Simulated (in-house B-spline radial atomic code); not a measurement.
# Ac³⁺: excited configurations

How much energy does it take to promote electrons of Ac³⁺ to other shells? Each configuration is solved by itself and compared with the reference.

Method: non-relativistic Hartree-Fock, average of configuration, point nucleus, basis-set limit. Code: in-house B-spline radial atomic code version 1.

## (1) The atom as given

| Quantity | Value |
| --- | --- |
| element | actinium (Z = 89) |
| charge | +3 |
| electrons | 86 |
| configuration | [Xe] 4f14 5d10 6s2 6p6 |
| Hamiltonian | non-relativistic |
| nucleus | point |

The outer shells:

[Xe] 4f14 5d10 6s2 6p6
```
[Xe] core
4f [↑↓][↑↓][↑↓][↑↓][↑↓][↑↓][↑↓]
5d [↑↓][↑↓][↑↓][↑↓][↑↓]
6s [↑↓]
6p [↑↓][↑↓][↑↓]
```

Settings, as recorded:

```ini
Z = 89
electrons = 86.0
configuration = [Xe] 4f14 5d10 6s2 6p6
hamiltonian = nr
method = hf
spin_polarised = False
```

The reference is known from an earlier run: -23721.062146 hartree in all. Up to eight levels, counted from the top:

```csv
orbital,occupation,energy (eV),<r> (bohr)
4p,6,-954.46,0.3809
4d,10,-717.52,0.3792
4f,14,-389.92,0.3712
5s,2,-261.89,0.8025
5p,6,-211.17,0.8414
5d,10,-121.88,0.9510
6s,2,-61.893,1.800
6p,6,-45.547,1.992
```

## (2) Run with [Kr] 4d9 4f14 5s2 5p6 5d10 6s1 6p6 6g1 7s1

Settings, as recorded:

```ini
Z = 89
electrons = 86.0
configuration = [Kr] 4d9 4f14 5s2 5p6 5d10 6s1 6p6 6g1 7s1
hamiltonian = nr
method = hf
spin_polarised = False
```

The program writes no log. Results of the run, from its result record (rounded, main fields):

```text
{
  "status": "converged",
  "scf [iteration, energy, orbital gradient]": [
    [1, -23683.4424256, 1.25],
    [2, -23690.3855555, 0.466],
    [3, -23693.2106789, 0.319],
    [4, -23693.5031487, 0.23],
    [5, -23693.4289415, 0.0876],
    [6, -23693.6335974, 0.043],
    [7, -23693.6660648, 0.0238],
    [8, -23693.6772709, 0.00565],
    [9, -23693.6782165, 0.0026],
    [10, -23693.6782727, 0.00102],
    [11, -23693.6782816, 0.000475],
    [12, -23693.6782822, 7.25e-05],
    [13, -23693.6782823, 4.01e-05],
    [14, -23693.6782823, 1.83e-05],
    [15, -23693.6782823, 2.07e-06],
    [16, -23693.6782823, 5.35e-07]
  ],
  "energy [hartree]": {"total": -23693.6782823, "kinetic": 23693.6782703, "nuclear": -56053.0902046, "coulomb": 9068.50380854, "exact_exchange": -402.770156579},
  "orbitals [hartree, bohr; first row names the columns]": [
    ["name", "occ", "eps", "<r>"],
    ["1s", 2.0, -3472.366, 0.016995],
    ["2s", 2.0, -606.11052, 0.071188],
    ["2p", 6.0, -585.03977, 0.060116],
    ["3s", 2.0, -155.19183, 0.17751],
    ["3p", 6.0, -144.96955, 0.16867],
    ["3d", 10.0, -126.11747, 0.14671],
    ["4s", 2.0, -41.264744, 0.3792],
    ["4p", 6.0, -36.526198, 0.37948],
    ["4d", 9.0, -27.897818, 0.37927],
    ["4f", 14.0, -15.845117, 0.36743],
    ["5s", 2.0, -10.640575, 0.792],
    ["5p", 6.0, -8.7516962, 0.82652],
    ["5d", 10.0, -5.3948401, 0.9219],
    ["6s", 1.0, -2.4057555, 2.4423],
    ["6p", 6.0, -2.1601116, 1.8614],
    ["6g", 1.0, -0.22868693, 10.449],
    ["7s", 1.0, -1.4438036, 2.7249]
  ],
  "sum_r [bohr^k]": {"-1": 629.81, "1": 57.51097, "2": 185.0043},
  "energy_minus_base [hartree]": 27.383864
}
```

Wall time 0.66 s (1 thread, shared host).

energy_minus_base is the energy less that of the reference run.

## (3) Configuration [Xe] 4f14 5d10 6s1 6p5 8p1 8d1

Settings, as recorded:

```ini
Z = 89
electrons = 86.0
configuration = [Xe] 4f14 5d10 6s1 6p5 8p1 8d1
hamiltonian = nr
method = hf
spin_polarised = False
```

Main fields:

```text
{
  "status": "converged",
  "scf [iteration, energy, orbital gradient]": [
    [1, -23710.8519336, 1.24],
    [2, -23715.9612606, 0.312],
    [3, -23717.5961603, 0.0474],
    [4, -23717.6663219, 0.0137],
    [5, -23717.6702023, 0.00578],
    [6, -23717.6710865, 0.00116],
    [7, -23717.6710965, 0.000159],
    [8, -23717.6710968, 1.24e-05],
    [9, -23717.6710968, 1.54e-06],
    [10, -23717.6710968, 4.38e-08]
  ],
  "energy [hartree]": {"total": -23717.6710968, "kinetic": 23717.6711051, "nuclear": -56163.3468867, "coulomb": 9134.56008209, "exact_exchange": -406.55539723},
  "orbitals [hartree, bohr; first row names the columns]": [
    ["name", "occ", "eps", "<r>"],
    ["1s", 2.0, -3471.1016, 0.016994],
    ["2s", 2.0, -604.87569, 0.071193],
    ["2p", 6.0, -583.79331, 0.060121],
    ["3s", 2.0, -154.10355, 0.17758],
    ["3p", 6.0, -143.87076, 0.16875],
    ["3d", 10.0, -125.00115, 0.14664],
    ["4s", 2.0, -40.47828, 0.3804],
    ["4p", 6.0, -35.766753, 0.38087],
    ["4d", 10.0, -27.06097, 0.37915],
    ["5s", 2.0, -10.288894, 0.803],
    ["5p", 6.0, -8.4301673, 0.84087],
    ["4f", 14.0, -15.021893, 0.37115],
    ["5d", 10.0, -5.1435658, 0.9458],
    ["6s", 1.0, -2.8249085, 1.736],
    ["6p", 5.0, -2.1642019, 1.9026],
    ["8p", 1.0, -0.45619085, 6.7776],
    ["8d", 1.0, -0.33902797, 8.3357]
  ],
  "sum_r [bohr^k]": {"-1": 631.0488, "1": 57.87652, "2": 173.8289},
  "energy_minus_base [hartree]": 3.39104953
}
```

Wall time 0.4 s (1 thread, shared host).

## (4) Run with [Xe] 4f13 5d10 6s1 6p6 7p1 8s1

Settings, as recorded:

```ini
Z = 89
electrons = 86.0
configuration = [Xe] 4f13 5d10 6s1 6p6 7p1 8s1
hamiltonian = nr
method = hf
spin_polarised = False
```

Main fields:

```text
{
  "status": "converged",
  "scf [iteration, energy, orbital gradient]": [
    [1, -23695.5920266, 1.24],
    [2, -23702.9705031, 0.368],
    [3, -23705.7082866, 0.061],
    [4, -23705.8496492, 0.0197],
    [5, -23705.8598587, 0.00773],
    [6, -23705.8618948, 0.00126],
    [7, -23705.8619101, 0.00131],
    [8, -23705.8619135, 0.000796],
    [9, -23705.8619144, 0.000309],
    [10, -23705.8619145, 2.16e-05],
    [11, -23705.8619145, 1.67e-06],
    [12, -23705.8619145, 5.11e-07]
  ],
  "energy [hartree]": {"total": -23705.8619145, "kinetic": 23705.8618935, "nuclear": -56080.8833595, "coulomb": 9072.84848299, "exact_exchange": -403.68893153},
  "orbitals [hartree, bohr; first row names the columns]": [
    ["name", "occ", "eps", "<r>"],
    ["1s", 2.0, -3472.0504, 0.016995],
    ["2s", 2.0, -605.91527, 0.071198],
    ["2p", 6.0, -584.81564, 0.060125],
    ["3s", 2.0, -155.19576, 0.17754],
    ["3p", 6.0, -144.96028, 0.16871],
    ["3d", 10.0, -126.08341, 0.1466],
    ["4s", 2.0, -41.287824, 0.37905],
    ["4p", 6.0, -36.568513, 0.37928],
    ["4d", 10.0, -27.843713, 0.377],
    ["5s", 2.0, -10.604241, 0.79217],
    ["5p", 6.0, -8.716942, 0.82638],
    ["4f", 13.0, -15.88166, 0.36696],
    ["5d", 10.0, -5.3592073, 0.92388],
    ["6s", 1.0, -2.8332339, 1.6987],
    ["6p", 6.0, -2.1279296, 1.8578],
    ["7p", 1.0, -0.80006819, 3.9551],
    ["8s", 1.0, -0.50144048, 6.3372]
  ],
  "sum_r [bohr^k]": {"-1": 630.1223, "1": 53.86387, "2": 108.9784},
  "energy_minus_base [hartree]": 15.2002318
}
```

Wall time 0.45 s (1 thread, shared host).

## (5) Run with [Xe] 4f13 5d10 6s2 6p5 6g1 8p1

Settings, as recorded:

```ini
Z = 89
electrons = 86.0
configuration = [Xe] 4f13 5d10 6s2 6p5 6g1 8p1
hamiltonian = nr
method = hf
spin_polarised = False
```

Main fields:

```text
{
  "status": "converged",
  "scf [iteration, energy, orbital gradient]": [
    [1, -23695.5942347, 1.24],
    [2, -23703.2198771, 0.366],
    [3, -23705.7460021, 0.0625],
    [4, -23705.8694145, 0.0177],
    [5, -23705.8766603, 0.00816],
    [6, -23705.8782932, 0.00104],
    [7, -23705.8783041, 0.000206],
    [8, -23705.8783048, 1.58e-05],
    [9, -23705.8783048, 1.97e-06],
    [10, -23705.8783048, 8.96e-08]
  ],
  "energy [hartree]": {"total": -23705.8783048, "kinetic": 23705.8783076, "nuclear": -56070.5729302, "coulomb": 9062.67541023, "exact_exchange": -403.859092407},
  "orbitals [hartree, bohr; first row names the columns]": [
    ["name", "occ", "eps", "<r>"],
    ["1s", 2.0, -3472.1743, 0.016995],
    ["2s", 2.0, -606.03862, 0.071197],
    ["2p", 6.0, -584.93766, 0.060125],
    ["3s", 2.0, -155.31835, 0.17754],
    ["3p", 6.0, -145.08042, 0.16871],
    ["3d", 10.0, -126.20393, 0.1466],
    ["4s", 2.0, -41.411079, 0.37901],
    ["4p", 6.0, -36.687553, 0.3793],
    ["4d", 10.0, -27.963154, 0.377],
    ["5s", 2.0, -10.731274, 0.79102],
    ["5p", 6.0, -8.8347116, 0.82798],
    ["4f", 13.0, -16.001201, 0.36696],
    ["5d", 10.0, -5.4789747, 0.92426],
    ["6s", 2.0, -2.9132311, 1.6998],
    ["6p", 5.0, -2.2909684, 1.8483],
    ["6g", 1.0, -0.24413906, 9.6902],
    ["8p", 1.0, -0.4709067, 6.5942]
  ],
  "sum_r [bohr^k]": {"-1": 630.0064, "1": 59.6626, "2": 201.2346},
  "energy_minus_base [hartree]": 15.1838416
}
```

It took 0.42 s on 1 thread, shared host.

## (6) [Xe] 4f13 5d9 6s2 6p6 8s1 8f1

Settings, as recorded:

```ini
Z = 89
electrons = 86.0
configuration = [Xe] 4f13 5d9 6s2 6p6 8s1 8f1
hamiltonian = nr
method = hf
spin_polarised = False
```

Main fields:

```text
{
  "status": "converged",
  "scf [iteration, energy, orbital gradient]": [
    [1, -23690.9101767, 1.24],
    [2, -23700.1149473, 0.425],
    [3, -23702.754291, 0.0709],
    [4, -23702.8982336, 0.0246],
    [5, -23702.9085744, 0.0101],
    [6, -23702.9104667, 0.00135],
    [7, -23702.9104835, 0.000242],
    [8, -23702.9104845, 1.43e-05],
    [9, -23702.9104845, 2.03e-06],
    [10, -23702.9104845, 5.25e-08]
  ],
  "energy [hartree]": {"total": -23702.9104845, "kinetic": 23702.9104933, "nuclear": -56039.8988449, "coulomb": 9037.11712871, "exact_exchange": -403.039261558},
  "orbitals [hartree, bohr; first row names the columns]": [
    ["name", "occ", "eps", "<r>"],
    ["1s", 2.0, -3472.5283, 0.016995],
    ["2s", 2.0, -606.40096, 0.071197],
    ["2p", 6.0, -585.29989, 0.060125],
    ["3s", 2.0, -155.66774, 0.17753],
    ["3p", 6.0, -145.43108, 0.1687],
    ["3d", 10.0, -126.55515, 0.14659],
    ["4s", 2.0, -41.744865, 0.37892],
    ["4p", 6.0, -37.020632, 0.37918],
    ["4d", 10.0, -28.290488, 0.37728],
    ["5s", 2.0, -10.979263, 0.78725],
    ["5p", 6.0, -9.0612243, 0.82209],
    ["4f", 13.0, -16.332339, 0.36666],
    ["5d", 9.0, -5.7125707, 0.91527],
    ["6s", 2.0, -3.0499955, 1.6723],
    ["6p", 6.0, -2.3719948, 1.817],
    ["8s", 1.0, -0.56239907, 5.8975],
    ["8f", 1.0, -0.22908464, 11.746]
  ],
  "sum_r [bohr^k]": {"-1": 629.6618, "1": 61.5768, "2": 241.6006},
  "energy_minus_base [hartree]": 18.1516618
}
```

Run time: 0.37 s. Hardware: 1 thread, shared host.

## (7) All configurations in order

| net move | configuration | energy above the reference (eV) | largest <r> (bohr) |
| --- | --- | --- | --- |
| 6p, 6s → 8d, 8p | [Xe] 4f14 5d10 6s1 6p5 8p1 8d1 | 92.275 | 8.34 |
| 4f, 6p → 6g, 8p | [Xe] 4f13 5d10 6s2 6p5 6g1 8p1 | 413.17 | 9.69 |
| 4f, 6s → 7p, 8s | [Xe] 4f13 5d10 6s1 6p6 7p1 8s1 | 413.62 | 6.34 |
| 4f, 5d → 8f, 8s | [Xe] 4f13 5d9 6s2 6p6 8s1 8f1 | 493.93 | 11.7 |
| 4d, 6s → 6g, 7s | [Kr] 4d9 4f14 5s2 5p6 5d10 6s1 6p6 6g1 7s1 | 745.15 | 10.4 |

What this shows: The lowest of them is 6p, 6s → 8d, 8p at 92.275 eV and the highest 4d, 6s → 6g, 7s at 745.15 eV. Koopmans' estimate of the ionisation threshold is 45.547 eV; 5 configurations exceed it by over 2 % and could autoionise. Two partly filled shells share a symmetry and can mix in the average, which may lower the energy, for: 6p, 6s → 8d, 8p; 4f, 6p → 6g, 8p; 4f, 6s → 7p, 8s; 4f, 5d → 8f, 8s; 4d, 6s → 6g, 7s. These are averages over configurations, without correlation, not spectroscopic levels.
